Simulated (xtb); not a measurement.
# C3H5As (SMILES C#CC[AsH2]) at GFN1-xTB

What is the vertical ionisation energy of C3H5As at GFN1-xTB? 

Program for the calculation: xtb 6.7.1.

10 further runs of the same task are left out: 10 set aside as unsound or not needed.

## Step 1: The structure to begin with

The species is C3H5As (9 atoms), meant as a singlet with charge 0. As SMILES, `C#CC[AsH2]`. Geometry: a GFN2-xTB relaxation, a rough one for these elements and not checked as a minimum. This is one conformer, not always the lowest.

Bond lengths: C1–C2 1.198 Å, C2–C3 1.441 Å, C3–As4 2.005 Å, C1–H5 1.049 Å, C3–H6 1.096 Å, C3–H7 1.094 Å, As4–H8 1.507 Å, As4–H9 1.502 Å. Some angles: C1–C2–C3 178.4°, C2–C3–As4 110.7°, C2–C1–H5 178.3°, C2–C3–H6 109.4°, C2–C3–H7 109.9°, As4–C3–H6 108.1°, As4–C3–H7 110.0°, C3–As4–H8 93.0°, C3–As4–H9 94.2°, H6–C3–H7 108.7°.

## Step 2: Energy and gradient at GFN1-xTB

detailed.inp

```
$chrg 0
$spin 0
$end
```

struc.xyz

```xyz
9
C3H5As
C     -0.49481     1.68991    -1.42412
C      0.02993     0.80044    -0.81681
C      0.62813    -0.27427    -0.06579
As    -0.78337    -1.43541     0.75858
H     -0.92594     2.47737    -1.96695
H      1.23119    -0.89633    -0.73646
H      1.27859     0.13292     0.71340
H      0.18574    -2.06463     1.72581
H     -1.14944    -0.42999     1.81235
```

Run with:

```
xtb struc.xyz -I detailed.inp --grad --gfn1 > struc.out
```

The log of the run:

```text
* xtb version 6.7.1
[...]
[WARNING] Please study the warnings concerning your input carefully
-1- prog_main_parseArguments: The use of '--gfn1' is discouraged, please use '--gfn 1' next time
########################################################################
[...]
          :  # basis functions                  32          :
[...]
          :  # electrons                        22          :
[...]
          :  Hamiltonian                  GFN1-xTB          :
[...]
          :  net charge                          0          :
          :  unpaired electrons                  0          :
[...]
   *** convergence criteria satisfied after 11 iterations ***
[...]
         ::                     SUMMARY                     ::
         :::::::::::::::::::::::::::::::::::::::::::::::::::::
         :: total energy             -11.316875691298 Eh    ::
         :: gradient norm              0.011464102895 Eh/a0 ::
         :: HOMO-LUMO gap              5.461764742645 eV    ::
         ::.................................................::
         :: SCC energy               -11.515618968347 Eh    ::
         :: -> electrostatic           0.003589017241 Eh    ::
         :: repulsion energy           0.201634433242 Eh    ::
         :: dispersion energy         -0.002891156192 Eh    ::
         :: halogen bond corr.         0.000000000000 Eh    ::
         :: add. restraining           0.000000000000 Eh    ::
         :: total charge               0.000000000000 e     ::
         :::::::::::::::::::::::::::::::::::::::::::::::::::::
[...]
        11        2.0000           -0.4173618             -11.3570 (HOMO)
        12                         -0.2166457              -5.8952 (LUMO)
[...]
     #   Z sym  total        # sym  WBO       # sym  WBO       # sym  WBO
 ---------------------------------------------------------------------------
     1   6 C    3.985 --     2 C    2.867     5 H    0.981
     2   6 C    3.983 --     1 C    2.867     3 C    1.082
     3   6 C    3.994 --     2 C    1.082     7 H    0.962     6 H    0.960
                             4 As   0.948
     4  33 As   3.008 --     8 H    0.991     9 H    0.989     3 C    0.948
     5   1 H    0.994 --     1 C    0.981
     6   1 H    1.007 --     3 C    0.960
     7   1 H    1.004 --     3 C    0.962
     8   1 H    1.004 --     4 As   0.991
     9   1 H    1.004 --     4 As   0.989
 ---------------------------------------------------------------------------
[...]
          | TOTAL ENERGY              -11.316875691298 Eh   |
          | GRADIENT NORM               0.011464102895 Eh/α |
          | HOMO-LUMO GAP               5.461764742645 eV   |
           -------------------------------------------------
[...]
```

Standard error:

```text
normal termination of xtb
```

Wall time 0.03 s (1 thread of Intel Xeon Platinum 8375C at 2.90GHz (Ice Lake), shared host).

## Step 3: The doublet cation

input.inp

```
$chrg 1
$spin 1
$end
```

input.xyz

```xyz
9

C     -0.494810     1.689910    -1.424120
C      0.029930     0.800440    -0.816810
C      0.628130    -0.274270    -0.065790
As    -0.783370    -1.435410     0.758580
H     -0.925940     2.477370    -1.966950
H      1.231190    -0.896330    -0.736460
H      1.278590     0.132920     0.713400
H      0.185740    -2.064630     1.725810
H     -1.149440    -0.429990     1.812350
```

Run with:

```
xtb input.xyz --json --grad --gfn 1 --input input.inp | tee run.log
```

The log of the run:

```text
* xtb version 6.7.1
[...]
          :  # basis functions                  32          :
[...]
          :  # electrons                        21          :
[...]
          :  Hamiltonian                  GFN1-xTB          :
[...]
          :  net charge                          1          :
          :  unpaired electrons                  1          :
[...]
   *** convergence criteria satisfied after 14 iterations ***
[...]
         ::                     SUMMARY                     ::
         :::::::::::::::::::::::::::::::::::::::::::::::::::::
         :: total energy             -10.777228688738 Eh    ::
         :: gradient norm              0.084080876238 Eh/a0 ::
         :: HOMO-LUMO gap              5.430502691022 eV    ::
         ::.................................................::
         :: SCC energy               -10.975971965788 Eh    ::
         :: -> electrostatic           0.121919681816 Eh    ::
         :: repulsion energy           0.201634433242 Eh    ::
         :: dispersion energy         -0.002891156192 Eh    ::
         :: halogen bond corr.         0.000000000000 Eh    ::
         :: add. restraining           0.000000000000 Eh    ::
         :: total charge               1.000000000000 e     ::
         :::::::::::::::::::::::::::::::::::::::::::::::::::::
[...]
        11        1.0008           -0.6621501             -18.0180 (HOMO)
        12                         -0.4625828             -12.5875 (LUMO)
[...]
     #   Z sym  total        # sym  WBO       # sym  WBO       # sym  WBO
 ---------------------------------------------------------------------------
     1   6 C    3.843 --     2 C    2.579     5 H    0.961     4 As   0.152
     2   6 C    3.949 --     1 C    2.579     3 C    1.198     4 As   0.135
     3   6 C    3.935 --     2 C    1.198     6 H    0.935     7 H    0.905
                             4 As   0.780
     4  33 As   3.003 --     8 H    0.951     9 H    0.943     3 C    0.780
                             1 C    0.152     2 C    0.135
     5   1 H    0.975 --     1 C    0.961
     6   1 H    0.989 --     3 C    0.935
     7   1 H    0.981 --     3 C    0.905
     8   1 H    0.984 --     4 As   0.951
     9   1 H    0.985 --     4 As   0.943
 ---------------------------------------------------------------------------
[...]
          | TOTAL ENERGY              -10.777228688738 Eh   |
          | GRADIENT NORM               0.084080876238 Eh/α |
          | HOMO-LUMO GAP               5.430502691022 eV   |
           -------------------------------------------------
[...]
```

Standard error:

```text
normal termination of xtb
```

Run time: 0.034 s. Hardware: 1 thread of Intel Xeon Platinum 8375C at 2.90GHz (Ice Lake), shared host.

## Step 4: Summary of results

Level: GFN1-xTB.

| quantity | value |
| --- | --- |
| singlet C3H5As: total energy | -11.31688 Eh |
| singlet C3H5As: dipole moment | 1.15 D |
| singlet C3H5As: HOMO energy | -11.36 eV |
| singlet C3H5As: LUMO energy | -5.90 eV |
| singlet C3H5As: HOMO–LUMO gap | 5.46 eV |
| singlet C3H5As: dispersion energy | -7.59 kJ/mol |
| singlet C3H5As: largest force on an atom | 0.317 eV/Å |
| doublet cation: total energy | -10.77723 Eh |
| doublet cation: HOMO energy (partly filled) | -18.02 eV |
| doublet cation: LUMO energy | -12.59 eV |
| doublet cation: dispersion energy | -7.59 kJ/mol |
| doublet cation: largest force on an atom | 3.046 eV/Å |
| vertical ionisation energy (to the doublet cation) | 14.685 eV |

**Reading.** The vertical ionisation energy comes to 14.68 eV (339 kcal/mol). The largest force (singlet C3H5As) is 0.32 eV/Å: the shape isn't a stationary point for this species at this level. No empirical shift is applied, and without it xTB methods put this difference several eV too high.
